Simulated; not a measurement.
What does this script print? It uses an electronic-structure code, Python API.

The script, `ch7alossi_torsion.py`:
```python
"""Energy of CH7AlOSSi as one group turns about a bond."""

import logging
import sys

import dft as az
from ase import Atoms

logging.basicConfig(stream=sys.stdout, format="%(name)s: %(message)s")
logger = logging.getLogger("calc")
logger.setLevel(logging.INFO)

atoms = Atoms(["C", "Si", "S", "Al", "O", "H", "H", "H", "H", "H", "H", "H"], positions=[
    (-1.2446, 0.631, 0.8663),
    (0.3375, 0.8962, -0.0197),
    (1.842, 1.3127, 1.4111),
    (0.949, -1.0677, -1.1918),
    (-0.259, -1.7159, -2.5007),
    (-1.2182, -0.1538, 1.5673),
    (-1.52, 1.6067, 1.4096),
    (-2.0458, 0.4776, 0.1009),
    (0.246, 2.0365, -0.9234),
    (1.6565, 0.0892, 2.1084),
    (2.2022, -1.8765, -0.8162),
    (-0.8687, -2.2912, -1.9776),
])

# start the scan from a relaxed geometry
first = (
    az.Crystal.molecule_from_ase(atoms).calculation()
    .basis(gaussian="def2-SVP")
    .functional("hf")
    .relax(force_tolerance=0.02, max_steps=80)
)
atoms.positions = first.run(threads=1, backend="cpu").report["positions_ang"]

start = atoms.get_dihedral(2, 1, 0, 5)
energies = {}
for turn in range(0, 121, 15):
    turned = atoms.copy()
    turned.set_dihedral(2, 1, 0, 5, start + turn, indices=[0, 5, 6, 7])
    model = az.Crystal.molecule_from_ase(turned).calculation().basis(gaussian="def2-SVP").functional("hf")
    energies[round((start + turn) % 360)] = model.run(threads=1, backend="cpu").report["free_energy_ev"]
floor = min(energies.values())
logger.info("dihedral S2-Si1-C0-H5 (deg)   E - E(min) (kcal/mol)")
for angle, e in sorted(energies.items()):
    logger.info(f"{angle:8d} {23.060548 * (e - floor):14.3f}  " + "#" * int(30 * (e - floor) / max(max(energies.values()) - floor, 1e-9)))
```

```console
$ python ch7alossi_torsion.py
calc: dihedral S2-Si1-C0-H5 (deg)   E - E(min) (kcal/mol)
calc:       10          1.708  #########################
calc:       25          1.022  ###############
calc:       40          0.332  #####
calc:       55          0.034
calc:      295          0.000
calc:      310          0.285  ####
calc:      325          0.981  ##############
calc:      340          1.687  #########################
calc:      355          1.987  ##############################
```

Caveats:
- These settings explore the input space; basis and method may be short of convergence.
- The scan is rigid and the energies are electronic, in a modest basis. With rigid groups the curve can differ much from the relaxed path, the start wasn't checked as a minimum of this torsion, and equivalent turns needn't return to the same energy.
- The whole script took 68 s on 1 thread of Arm Neoverse V1, with other jobs on the host, peak memory 0.33 GiB.
